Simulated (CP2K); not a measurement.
**GFN2-xTB run of CuOH (SMILES [Cu]O)**

Aim: the vertical ionisation energy of CuOH at GFN2-xTB, from 2 runs. 

The results are computed with CP2K 2026.2.

10 further runs of the same task are left out: 6 that didn't finish, 4 set aside as unsound or not needed.

### Step 1. The structure to begin with

CuOH has 3 atoms, charge 0, and is taken as a singlet. As SMILES, `[Cu]O`. The shape is that of a PBE0-D4/def2-TZVP optimisation.

Bond lengths: Cu1–O2 1.785 Å, O2–H3 0.962 Å. Angles: Cu1–O2–H3 109.0°.

### Step 2. The energy at GFN2-xTB

File molecule.xyz:

```xyz
3

Cu    -1.152790     0.285260    -0.596950
O      0.412870     0.307820     0.260030
H      0.739920    -0.593080     0.336920
```

File molecule.inp:

```
&GLOBAL
  PROJECT molecule
  RUN_TYPE ENERGY
  PRINT_LEVEL MEDIUM
&END

&FORCE_EVAL
  METHOD QUICKSTEP
  &DFT
    CHARGE 0
    MULTIPLICITY 1
    &QS
      METHOD XTB
      EPS_DEFAULT 1.0E-10
      &XTB
        GFN_TYPE TBLITE
        &TBLITE
          METHOD GFN2
        &END
        CHECK_ATOMIC_CHARGES F
      &END
    &END
    &POISSON
      PERIODIC NONE
      POISSON_SOLVER ANALYTIC
    &END
    &SCF
      SCF_GUESS ATOMIC
      EPS_SCF 1.0E-07
      MAX_SCF 150
      ADDED_MOS 2
      &DIAGONALIZATION
        ALGORITHM STANDARD
      &END
      &MIXING
        METHOD DIRECT_P_MIXING
        ALPHA 0.4
      &END
      &SMEAR ON
        METHOD FERMI_DIRAC
        ELECTRONIC_TEMPERATURE [K] 300
      &END
    &END
    &PRINT
      &MOMENTS
        PERIODIC F
        REFERENCE COM
        MAX_MOMENT 1
      &END
      &MO ON
        ENERGIES T
        OCCUPATION_NUMBERS T
        NDIGITS 6
        &EACH
          QS_SCF 0
        &END
        ADD_LAST NUMERIC
      &END
      &HIRSHFELD OFF
      &END
    &END
  &END
  &SUBSYS
    &CELL
      ABC [angstrom] 17.9 16.9 16.9
      PERIODIC NONE
    &END
    &TOPOLOGY
      COORD_FILE_NAME molecule.xyz
      COORD_FILE_FORMAT XYZ
      &CENTER_COORDINATES
      &END
    &END
  &END
&END
```

Command:

```
$ OMP_NUM_THREADS=1 cp2k.psmp molecule.inp > molecule.out
```

Output:

```text
CP2K| version string:                                       CP2K version 2026.2
[...]
 GLOBAL| Method name                                                        CP2K
[...]
 GLOBAL| Run type                                                         ENERGY
[...]
                             - Atoms:                                          3
[...]
                             - Spherical basis functions:                     14
[...]
 Number of electrons:                                                         18
[...]
  *** SCF run converged in    16 steps ***
[...]
  Fermi energy:                                                -0.27443879184839
[...]
 TB_DIPOLE| Moment [Debye]         -1.91238412      -1.22691937      -1.18201285
 TB_DIPOLE| Derivative [a.u.]       0.00000000       0.00000000       0.00000000
[...]
 ENERGY| Total FORCE_EVAL ( QS ) energy [hartree]             -8.414054839717348
[...]
```

Run time: 0.22 s. Hardware: 1 thread of Arm Neoverse V2, shared host.

### Step 3. The doublet cation at the same level

molecule.xyz is that of step 2.

File job.inp:

```
&global
 project job
 run_type ENERGY
 print_level MEDIUM
&end global

&force_eval
 method QUICKSTEP
 &dft
  charge 1
  multiplicity 2
  uks T
  &qs
   method XTB
   eps_default 1.0E-10
   &xtb
    gfn_type TBLITE
    &tblite
     method GFN2
    &end tblite
    check_atomic_charges F
   &end xtb
  &end qs
  &poisson
   periodic NONE
   poisson_solver ANALYTIC
  &end poisson
  &scf
   scf_guess ATOMIC
   eps_scf 1.0E-07
   max_scf 150
   added_mos 2
   &diagonalization
    algorithm STANDARD
   &end diagonalization
   &mixing
    method DIRECT_P_MIXING
    alpha 0.4
   &end mixing
   &smear ON
    method FERMI_DIRAC
    electronic_temperature [K] 300
    fixed_magnetic_moment 1.0
   &end smear
  &end scf
  &print
   &moments
    periodic F
    reference COM
    max_moment 1
   &end moments
   &mo ON
    energies T
    occupation_numbers T
    ndigits 6
    &each
     qs_scf 0
    &end each
    add_last NUMERIC
   &end mo
   &hirshfeld OFF
   &end hirshfeld
  &end print
 &end dft
 &subsys
  &cell
   abc 17.9 16.9 16.9
   periodic NONE
  &end cell
  &topology
   coord_file_name molecule.xyz
   coord_file_format XYZ
   &center_coordinates
   &end center_coordinates
  &end topology
 &end subsys
&end force_eval
```

Command:

```
$ OMP_NUM_THREADS=1 cp2k.psmp job.inp > job.out
```

Output:

```text
CP2K| version string:                                       CP2K version 2026.2
[...]
 GLOBAL| Method name                                                        CP2K
[...]
 GLOBAL| Run type                                                         ENERGY
[...]
                             - Atoms:                                          3
[...]
                             - Spherical basis functions:                     14
[...]
 Number of electrons:                                                          9
[...]
  *** SCF run converged in    21 steps ***
[...]
  Fermi energy:                                                -0.62412493023053
[...]
 TB_DIPOLE| Moment [Debye]          0.06531194      -1.75247315      -0.16197995
 TB_DIPOLE| Derivative [a.u.]       0.00000000       0.00000000       0.00000000
[...]
 ENERGY| Total FORCE_EVAL ( QS ) energy [hartree]             -7.862213269735854
[...]
```

Run time: 0.24 s. Hardware: 1 thread of Arm Neoverse V2, shared host.

### Step 4. What came out

At GFN2-xTB:

| quantity | value |
| --- | --- |
| singlet CuOH: total energy | -8.41405 Eh |
| singlet CuOH: dipole moment (from atomic charges alone) | 2.56 D |
| singlet CuOH: HOMO energy | -10.87 eV |
| singlet CuOH: LUMO energy | -6.57 eV |
| singlet CuOH: HOMO–LUMO gap | 4.30 eV |
| singlet CuOH: dispersion energy | -1.56 kJ/mol |
| doublet cation: total energy | -7.86221 Eh |
| doublet cation: HOMO energy (highest over α and β) | -19.81 eV |
| doublet cation: LUMO energy (lowest over α and β) | -19.66 eV |
| doublet cation: dispersion energy | -1.26 kJ/mol |
| vertical ionisation energy (to the doublet cation) | 15.016 eV |

In words: The vertical ionisation energy comes to 15.02 eV (1449 kJ/mol). No empirical shift is applied, and without it xTB methods put this difference several eV too high. The dipole (singlet CuOH) comes from point charges on the atoms alone, without atomic dipoles, so it is partial.
